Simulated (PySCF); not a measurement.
# C4H10BO3−: runs on many settings, part 2 of 2

PySCF 2.14.0. Atoms count from 0. Earlier steps stand in the parts before.

### Step 6. Indirect couplings: PBE/def2-SVP in cyclohexane

Job settings and geometry (Å):

```
{"job": {"kind": "j", "xc": "PBE", "basis": "def2-SVP", "solvent": "cyclohexane"}, "charge": -1, "multiplicity": 1}
C      2.898157    -0.305531     0.147632
C      1.657051     0.382842    -0.427975
O      0.631352     0.375090     0.490599
B     -0.633832     1.036191     0.005808
O     -1.659866     0.940096     1.069674
C     -2.276587    -0.288151     0.913726
C     -2.050694    -0.712106    -0.564089
O     -1.238766     0.248802    -1.133213
H      3.219191     0.211538     1.049022
H      2.660732    -1.334009     0.410209
H      3.710034    -0.299856    -0.580146
H      1.356196    -0.131425    -1.361244
H      1.920122     1.423277    -0.715864
H     -0.421905     2.178119    -0.335378
H     -1.839838    -1.043667     1.593078
H     -3.350999    -0.194427     1.150787
H     -1.582661    -1.715210    -0.606300
H     -3.006447    -0.765253    -1.117980
```

With the program's defaults for keys left out, this is: PBE/def2-SVP indirect spin-spin coupling, non-relativistic, IEF-PCM cyclohexane.

Standard output:

```text
coarse grid: 14888 points
cycle   1  E = -407.9291934901  dE =  7.957e-01  |g| = 1.167e+00  |ddm| = 4.344e+00
cycle   2  E = -406.7941335548  dE =  1.135e+00  |g| = 2.585e+00  |ddm| = 8.551e+00
cycle   3  E = -408.2138477615  dE = -1.420e+00  |g| = 2.405e-01  |ddm| = 7.361e+00
cycle   4  E = -408.2217176032  dE = -7.870e-03  |g| = 1.661e-01  |ddm| = 4.257e-01
cycle   5  E = -408.2275779086  dE = -5.860e-03  |g| = 3.952e-02  |ddm| = 1.888e-01
cycle   6  E = -408.2278203767  dE = -2.425e-04  |g| = 1.710e-02  |ddm| = 5.905e-02
cycle   7  E = -408.2278810770  dE = -6.070e-05  |g| = 1.460e-03  |ddm| = 2.111e-02
cycle   8  E = -408.2278814554  dE = -3.784e-07  |g| = 6.962e-04  |ddm| = 2.333e-03
final grid: 143384 points
cycle   9  E = -408.3277604526  dE = -4.680e-05  |g| = 1.948e-02  |ddm| = 5.000e-02
cycle  10  E = -408.3275810964  dE =  1.794e-04  |g| = 3.571e-02  |ddm| = 4.692e-02
cycle  11  E = -408.3278379506  dE = -2.569e-04  |g| = 2.803e-03  |ddm| = 3.378e-02
cycle  12  E = -408.3278398239  dE = -1.873e-06  |g| = 4.188e-04  |ddm| = 5.106e-03
cycle  13  E = -408.3278398596  dE = -3.573e-08  |g| = 1.657e-04  |ddm| = 6.499e-04
cycle  14  E = -408.3278398650  dE = -5.449e-09  |g| = 5.324e-05  |ddm| = 2.418e-04
cycle  15  E = -408.3278398655  dE = -4.635e-10  |g| = 1.741e-05  |ddm| = 7.281e-05
converged SCF energy = -408.3278398655

Indirect spin-spin couplings (Hz)
  i      j    bonds     total        FC       PSO       DSO        SD
  0 C    1 C    1     83.811    83.970    -0.369     0.210         -
  0 C    2 O    2    -16.026   -16.298     0.280    -0.008         -
  0 C    3 B    3      8.368     8.341     0.071    -0.075     0.031
  0 C    7 O    4      0.169     0.164    -0.013     0.018         -
  0 C    8 H    1    161.467   159.865     0.911     0.691         -
  0 C    9 H    1    161.736   160.130     0.911     0.695         -
  0 C   10 H    1    154.065   152.326     1.079     0.661         -
  0 C   11 H    2     -1.660    -1.602     0.071    -0.130         -
  0 C   12 H    2     -2.071    -2.004     0.078    -0.145         -
  0 C   13 H    4     -0.467    -0.422     0.161    -0.206         -
  1 C    2 O    1     22.796    22.173     0.765    -0.142         -
  1 C    3 B    2      2.046     2.111    -0.095     0.040    -0.010
  1 C    4 O    3     -3.935    -3.999     0.026     0.038         -
  1 C    6 C    4     -0.174    -0.160     0.021    -0.035         -
  1 C    7 O    3     -1.441    -1.434     0.014    -0.021         -
  1 C    8 H    2     -7.078    -7.077     0.080    -0.081         -
  1 C    9 H    2     -6.940    -6.943     0.080    -0.077         -
  1 C   10 H    2     -1.546    -1.574     0.123    -0.095         -
  1 C   11 H    1    168.815   167.640     0.051     1.124         -
  1 C   12 H    1    163.124   161.924     0.104     1.096         -
  1 C   13 H    3      3.740     3.701    -0.071     0.110         -
  1 C   14 H    5     -0.196    -0.142     0.103    -0.156         -
  2 O    3 B    1     -1.734    -2.740     1.460    -0.211    -0.243
  2 O    5 C    3     -0.220    -0.240     0.032    -0.013         -
  2 O    6 C    3     -0.422    -0.422     0.005    -0.005         -
  2 O    8 H    3     -1.505    -1.403    -0.059    -0.043         -
  2 O    9 H    3     -1.596    -1.466    -0.084    -0.046         -
  2 O   10 H    3     -9.633    -9.878     0.008     0.237         -
  2 O   11 H    2     -3.270    -2.680    -0.659     0.070         -
  2 O   12 H    2     -3.003    -2.352    -0.734     0.083         -
  2 O   13 H    2     -7.235    -7.480     0.295    -0.050         -
  2 O   14 H    4     -0.312    -0.262     0.075    -0.125         -
  2 O   15 H    4      0.303     0.227    -0.107     0.183         -
  2 O   16 H    4     -0.322    -0.313     0.054    -0.063         -
  2 O   17 H    4      0.156     0.086    -0.127     0.196         -
  3 B    4 O    1     -2.228    -3.468     1.703    -0.205    -0.258
  3 B    5 C    2      0.889     1.038    -0.169     0.047    -0.026
  3 B    6 C    2      0.967     1.108    -0.159     0.046    -0.029
  3 B    7 O    1      4.543     3.444     1.591    -0.207    -0.284
  3 B    8 H    4     -0.318    -0.271     0.161    -0.230     0.021
  3 B    9 H    4     -0.363    -0.316     0.183    -0.252     0.022
  3 B   10 H    4      0.483     0.560     0.232    -0.319     0.011
  3 B   11 H    3      0.654     0.639    -0.220     0.233     0.001
  3 B   12 H    3      1.476     1.462    -0.251     0.274    -0.009
  3 B   13 H    1    170.899   170.298    -1.468     1.781     0.288
  3 B   14 H    3     -0.097     0.099     0.021    -0.183    -0.034
  3 B   15 H    3      4.527     4.744     0.372    -0.582    -0.007
  3 B   16 H    3      0.322     0.523     0.082    -0.252    -0.030
  3 B   17 H    3      3.667     3.876     0.330    -0.527    -0.012
  4 O    5 C    1     26.525    26.184     0.485    -0.144         -
  4 O    6 C    2     -3.482    -3.630     0.159    -0.010         -
  4 O   13 H    2    -14.640   -14.780     0.201    -0.060         -
  4 O   14 H    2     -5.529    -4.907    -0.703     0.080         -
  4 O   15 H    2     -9.539    -8.938    -0.672     0.071         -
  4 O   16 H    3      0.469     0.401    -0.143     0.211         -
  4 O   17 H    3     -0.085    -0.137    -0.127     0.178         -
  5 C    6 C    1     67.408    67.242    -0.114     0.281         -
  5 C    7 O    2     -3.402    -3.562     0.171    -0.011         -
  5 C   13 H    3      6.376     6.533     0.257    -0.414         -
  5 C   14 H    1    169.072   167.907     0.038     1.127         -
  5 C   15 H    1    176.743   175.542     0.105     1.096         -
  5 C   16 H    2     -0.399    -0.372    -0.053     0.026         -
  5 C   17 H    2     -2.068    -2.038    -0.019    -0.011         -
  6 C    7 O    1     26.977    26.566     0.556    -0.145         -
  6 C   13 H    3      6.052     6.201     0.252    -0.402         -
  6 C   14 H    2     -0.704    -0.664    -0.071     0.031         -
  6 C   15 H    2     -1.816    -1.794    -0.005    -0.017         -
  6 C   16 H    1    169.321   168.124     0.071     1.125         -
  6 C   17 H    1    174.936   173.719     0.114     1.103         -
  7 O    8 H    5     -0.249    -0.304    -0.059     0.114         -
  7 O   13 H    2    -16.651   -16.813     0.244    -0.082         -
  7 O   14 H    3      0.428     0.404    -0.159     0.183         -
  7 O   15 H    3     -0.343    -0.439    -0.107     0.203         -
  7 O   16 H    2     -6.053    -5.404    -0.726     0.078         -
  7 O   17 H    2     -9.574    -8.958    -0.685     0.070         -
  8 H    9 H    2    -10.010    -9.576     2.039    -2.474         -
  8 H   10 H    2     -9.739    -9.222     2.155    -2.672         -
  8 H   11 H    3      8.707     9.591     1.810    -2.693         -
  8 H   12 H    3      3.032     3.113     0.283    -0.364         -
  8 H   13 H    5     -0.154     0.002     0.330    -0.486         -
  8 H   15 H    7     -0.254    -0.003     0.534    -0.785         -
  8 H   17 H    7     -0.283     0.015     0.655    -0.952         -
  9 H   10 H    2     -9.856    -9.350     2.139    -2.645         -
  9 H   11 H    3      2.893     2.948     0.239    -0.294         -
  9 H   12 H    3      8.584     9.483     1.825    -2.724         -
  9 H   15 H    7     -0.219    -0.004     0.442    -0.658         -
  9 H   16 H    7      0.161    -0.000    -0.454     0.616         -
  9 H   17 H    7     -0.206    -0.000     0.427    -0.633         -
 10 H   11 H    3      0.982     1.004     0.219    -0.242         -
 10 H   12 H    3      0.929     0.979     0.255    -0.306         -
 10 H   14 H    7     -0.168     0.020     0.401    -0.590         -
 10 H   15 H    7     -0.280    -0.001     0.626    -0.906         -
 10 H   17 H    7     -0.245     0.003     0.558    -0.807         -
 11 H   12 H    2     -7.483    -7.272     1.213    -1.424         -
 11 H   13 H    4      0.286     0.327     0.104    -0.145         -
 11 H   15 H    6     -0.362     0.006     0.760    -1.128         -
 11 H   16 H    6      0.245     0.013    -0.673     0.905         -
 11 H   17 H    6     -0.255    -0.015     0.447    -0.687         -
 12 H   13 H    4      0.392    -0.163    -1.152     1.707         -
 12 H   14 H    6     -0.317     0.026     0.712    -1.055         -
 12 H   15 H    6     -0.285     0.106     0.822    -1.213         -
 12 H   16 H    6     -0.306    -0.001     0.627    -0.931         -
 12 H   17 H    6     -0.366    -0.003     0.781    -1.144         -
 13 H   14 H    4     -0.915    -0.283     1.160    -1.792         -
 13 H   15 H    4     -0.833    -0.324     0.996    -1.504         -
 13 H   16 H    4     -0.938    -0.312     1.182    -1.809         -
 13 H   17 H    4     -0.785    -0.311     0.916    -1.391         -
 14 H   15 H    2     -4.684    -4.357     1.456    -1.782         -
 14 H   16 H    3      6.563     6.164    -0.533     0.932         -
 14 H   17 H    3      3.821     4.448     1.251    -1.877         -
 15 H   16 H    3      2.554     3.107     1.125    -1.678         -
 15 H   17 H    3      5.736     5.440    -0.328     0.624         -
 16 H   17 H    2     -4.544    -4.241     1.420    -1.724         -
```

Wall time 30 s (1 thread of Arm Neoverse N1, shared host); peak memory 0.65 GiB.

The basis is not made for couplings: without tight functions at the nuclei these values are rough.

Couplings of 1 Hz or more over one to four bonds, nine at most for each number, with means over like pairs (isotopes 11B, 13C, 1H, 17O):

```tsv
pair	bonds	J (Hz)	Fermi contact (Hz)	dihedral (°)
C5–H15	1	175.8	174.6	–
B3–H13	1	170.9	170.3	–
C5–H14	1	169.2	168.0	–
C1–H11	1	166.0	164.8	–
C0–H8	1	159.1	157.4	–
C0–C1	1	83.8	84.0	–
C5–C6	1	67.4	67.2	–
O4–C5	1	26.8	26.4	–
C1–O2	1	22.8	22.2	–
C0–O2	2	-16.0	-16.3	–
O4–H13	2	-15.6	-15.8	–
H8–H9	2	-9.9	-9.4	–
O4–H15	2	-9.6	-8.9	–
H11–H12	2	-7.5	-7.3	–
O2–H13	2	-7.2	-7.5	–
O4–H14	2	-5.8	-5.2	–
C1–H8	2	-5.2	-5.2	–
H14–H15	2	-4.6	-4.3	–
C0–B3	3	8.4	8.3	180
H14–H16	3	6.6	6.2	5
C5–H13	3	6.2	6.4	151
H15–H17	3	5.7	5.4	4
O2–H8	3	-4.2	-4.2	–
H8–H11	3	4.2	4.5	–
B3–H15	3	4.1	4.3	-144
C1–H13	3	3.7	3.7	-57
H14–H17	3	3.2	3.8	124
```

Means hide unlike values in this fixed geometry: C1–H8 from -7.1 to -1.5 Hz; O2–H8 from -9.6 to -1.5 Hz; H8–H11 from 0.9 to 8.7 Hz. They hold only if the pairs exchange fast.

The spin-dipole term was solved for some atoms only; pairs without it lack that part.

The response was solved for the nuclei of B, C, H alone, so couplings that need other nuclei can be missing.

Quadrupole couplings from the field gradients of the same density:

```tsv
atom	isotope	eQq/h (MHz)	η
O7	17O	-9.732	0.64
O4	17O	-9.718	0.68
O2	17O	-9.343	0.65
B3	11B	-0.959	0.55
```

Joined with the shifts from before (PBE0/pcSseg-1, unscaled), the couplings predict the line list below for 300 MHz. Couplings to quadrupolar nuclei are left out.

1H NMR δ 4.11 (m, 2H), 3.83 (m, 2H), 3.62 (q, J = 4.2 Hz, 2H), 3.22 (br, 1H), 0.87 (t, J = 4.2 Hz, 3H). The letters are first-order; like nuclei with unlike couplings give more lines.

### Step 7. Side by side: NMR shifts

Shifts (ppm) of some atoms, chosen among heavy atoms and hydrogens apart, means over like atoms, with basis size and wall time:

```tsv
run	C5	C1	C0	H14	H11	H13	H8	functions	time
PBE0/pcSseg-1	69.0	62.1	22.7	4.11	3.62	3.22	0.87	186	55 s
wB97X-D/pcSseg-1 in benzene	67.9	61.8	22.5	4.05	3.54	3.01	1.01	186	53 s
```

### Step 8. Outcome

The summary covers parts 1 to 2.

```
                                                               quantity                                            value
13C shifts against TMS (PBE0/pcSseg-1, means over atoms taken as alike)                             69.0, 62.1, 22.7 ppm
 1H shifts against TMS (PBE0/pcSseg-1, means over atoms taken as alike)                 4.11, 3.83, 3.62, 3.22, 0.87 ppm
17O shifts against H2O (PBE0/pcSseg-1, means over atoms taken as alike)                                   80.4, 52.9 ppm
                            11B shifts against BF3·OEt2 (PBE0/pcSseg-1)                                          4.9 ppm
                                        lowest singlet (PBE0/def2-SVPD)                      5.14 eV (241 nm), f = 0.002
                               brightest single state of those computed                      state 5, 5.85 eV, f = 0.018
                                                         lowest triplet                                          5.08 eV
                           largest coupling of the table (PBE/def2-SVP)  1J(C,H) C5–H15, 175.8 Hz (mean over like pairs)
                         range of the shift of C5 (with its like atoms)                                 67.9 to 69.0 ppm
                                          property runs in this session  5, of which 0 failed and 1 gave unsound results
```

**Reading.** Single values in the summary come from the first sound run of each kind (PBE0/pcSseg-1; PBE0/def2-SVPD; PBE/def2-SVP), which need not be the best level. At PBE0/pcSseg-1: The largest span, 129 ppm, is at O4, O7, where the paramagnetic term is -114 ppm. The first singlet state (HOMO→LUMO 0.84, HOMO→LUMO+1 0.10) lies at 5.14 eV and is weak; of the 6 states computed, the strongest absorption comes from state 5 at 5.85 eV. The lowest triplet lies 0.06 eV below the lowest singlet (triplets in Tamm-Dancoff, singlets in full TDDFT). The lowest singlet lies above −ε(HOMO); no detachment energy was computed, so the anion's states may not be bound. Of the pairs tabulated at PBE/def2-SVP, C5–H15 (mean over like pairs) couples most strongly (175.8 Hz; Fermi contact 174.6 Hz). Couplings across rotatable bonds belong to this one conformer; where others are populated, the observed values are averages. Among the atoms with a shift in every run: In ppm, C5 (with its like atoms) moves most: its shift spreads over 1.1 ppm, from 67.9 (wB97X-D/pcSseg-1 in benzene) to 69.0 (PBE0/pcSseg-1). Each shift counts from a reference computed in the same medium, and that reference moves with the solvent too, so shifts and shieldings show the solvent's effect differently. Couplings from bases without tight functions are rough.
